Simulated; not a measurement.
# C2H6OSi: rigid torsion scan, by script

Aim: a rigid torsion scan, for C2H6OSi, run from a script.

Computed with an electronic-structure code through its Python package. Level of theory: r2SCAN0/def2-SVP.

**1. The system**

Bond lengths: C1–C2 1.515 Å, C2–Si3 1.842 Å, Si3–O4 1.694 Å, C1–H5 1.090 Å, C1–H6 1.174 Å, C1–H7 1.095 Å, C2–H8 1.084 Å, C2–H9 1.060 Å, O4–H10 1.000 Å. Angles: C1–C2–Si3 113.6°, C1–C2–H8 107.9°, C1–C2–H9 111.0°, Si3–C2–H8 108.6°, Si3–C2–H9 108.5°, H8–C2–H9 106.9°, C2–C1–H5 113.6°, C2–C1–H6 107.4°, C2–C1–H7 114.1°, H5–C1–H6 104.8°, H5–C1–H7 111.1°, H6–C1–H7 104.9°, C2–Si3–O4 114.4°, Si3–O4–H10 110.6°.

The script holds or builds the structure itself.

**2. The script**

c2h6osi.py

```python
import dft as az
from ase import Atoms

atoms = Atoms(["C", "C", "Si", "O", "H", "H", "H", "H", "H", "H"], positions=[
    (0.2022, 1.1268, -0.2707),
    (-0.6204, 0.1124, 0.4977),
    (0.3459, -1.3545, 1.0524),
    (1.1098, -2.2032, -0.1988),
    (0.5868, 0.7489, -1.2176),
    (-0.5141, 2.0077, -0.5681),
    (0.997, 1.5962, 0.3176),
    (-1.0293, 0.608, 1.3704),
    (-1.4429, -0.2248, -0.0796),
    (0.448, -2.4686, -0.9004),
])

first = (
    az.Crystal.molecule_from_ase(atoms).calculation()
    .basis(gaussian="def2-SVP")
    .functional("r2scan0")
    .relax(force_tolerance=0.02, max_steps=80)
)
atoms.positions = first.run(threads=1).report["positions_ang"]

start = atoms.get_dihedral(2, 1, 0, 4)
energies = {}
for turn in range(0, 121, 15):
    turned = atoms.copy()
    turned.set_dihedral(2, 1, 0, 4, start + turn, indices=[0, 4, 5, 6])
    setup = az.Crystal.molecule_from_ase(turned).calculation()
    setup = setup.basis(gaussian="def2-SVP").functional("r2scan0")
    energies[round((start + turn) % 360)] = setup.run(threads=1).report["free_energy_ev"]
floor = min(energies.values())
print("dihedral Si2-C1-C0-H4 (deg)   E - E(min) (kJ/mol)")
for angle, e in sorted(energies.items()):
    print(f"{angle:8d} {96.485332 * (e - floor):14.3f}  " + "#" * int(30 * (e - floor) / max(max(energies.values()) - floor, 1e-9)))
```

**3. Running it**

Launch:

```bash
$ python c2h6osi.py
```

The log of the run:

```text
dihedral Si2-C1-C0-H4 (deg)   E - E(min) (kJ/mol)
      60          0.000
      75          1.736  ###
      90          6.789  ############
     105         13.264  #######################
     120         16.729  ##############################
     135         13.888  ########################
     150          7.452  #############
     165          2.150  ###
     180          0.199
```

It took 2.7 min on 1 thread of Arm Neoverse V1, shared host; peak memory 0.27 GiB.

**4. The relaxation of run 0, step by step**

The steps of the relaxation:

```csv
step,energy from step 1 (eV),largest force component (eV/Å)
1,0.0000,2.3055
2,-0.4833,1.7007
3,-0.5967,1.8641
4,-0.7172,0.3150
5,-0.7351,0.1929
6,-0.7390,0.1089
7,-0.7411,0.0635
8,-0.7434,0.1404
9,-0.7447,0.2605
10,-0.7467,0.2391
11,-0.7497,0.3547
12,-0.7595,0.2090
13,-0.7504,0.4239
14,-0.7645,0.4162
15,-0.7724,0.3227
16,-0.7823,0.1981
17,-0.7839,0.5071
18,-0.7989,0.1777
19,-0.7999,0.1533
20,-0.8015,0.0728
21,-0.8020,0.0503
22,-0.8022,0.0198
```

Step 1 is the start. Step 13 was tried and not accepted.

Before: Bond lengths: C1–C2 1.515 Å, C2–Si3 1.842 Å, Si3–O4 1.694 Å, C1–H5 1.090 Å, C1–H6 1.174 Å, C1–H7 1.095 Å, C2–H8 1.084 Å, C2–H9 1.060 Å, O4–H10 1.000 Å. Angles: C1–C2–Si3 113.6°, C1–C2–H8 107.9°, C1–C2–H9 111.0°, Si3–C2–H8 108.6°, Si3–C2–H9 108.5°, H8–C2–H9 106.9°, C2–C1–H5 113.6°, C2–C1–H6 107.4°, C2–C1–H7 114.1°, H5–C1–H6 104.8°, H5–C1–H7 111.1°, H6–C1–H7 104.9°, C2–Si3–O4 114.4°, Si3–O4–H10 110.6°.

After: Bond lengths: C1–C2 1.521 Å, C2–Si3 1.919 Å, Si3–O4 1.664 Å, C1–H5 1.099 Å, C1–H6 1.097 Å, C1–H7 1.099 Å, C2–H8 1.104 Å, C2–H9 1.105 Å, O4–H10 0.962 Å. Angles: C1–C2–Si3 119.1°, C1–C2–H8 111.1°, C1–C2–H9 111.0°, Si3–C2–H8 105.6°, Si3–C2–H9 105.4°, H8–C2–H9 103.4°, C2–C1–H5 111.7°, C2–C1–H6 112.5°, C2–C1–H7 111.7°, H5–C1–H6 106.5°, H5–C1–H7 107.5°, H6–C1–H7 106.6°, C2–Si3–O4 101.2°, Si3–O4–H10 119.2°.

Run 0 is this relaxation; the runs after it count from 1.

**5. Run by run**

From the records of these 9 runs:

```
run  turn (°)  energy from run 1 (eV)  SCF cycles  CPU time (s)
  1         0                  0.0000          17           4.6
  2        15                  0.0180          17           4.6
  3        30                  0.0704          17           4.6
  4        45                  0.1375          17           4.6
  5        60                  0.1734          17           4.6
  6        75                  0.1439          17           4.6
  7        90                  0.0772          17           4.6
  8       105                  0.0223          17           4.6
  9       120                  0.0021          17           4.6
```

**6. Outcome**

```
              quantity     value
         runs compared         9
       range of energy  0.173 eV
lowest point, turn (°)         0
```

The lowest point lies at a turn of 0°, the highest 0.173 eV (16.7 kJ/mol) above it at 60°. The grid can miss the true lowest and highest points, and the rest of the molecule is held rigid. Run 0: The relaxation took 20 moves; the largest shift is 1.636 Å, of atom 10 (H). So large a move can change the bonding: the results belong to the relaxed structure. The scan is rigid and the energies are electronic, in a modest basis. With rigid groups the curve can differ much from the relaxed path, the start wasn't checked as a minimum of this torsion, and equivalent turns needn't return to the same energy.
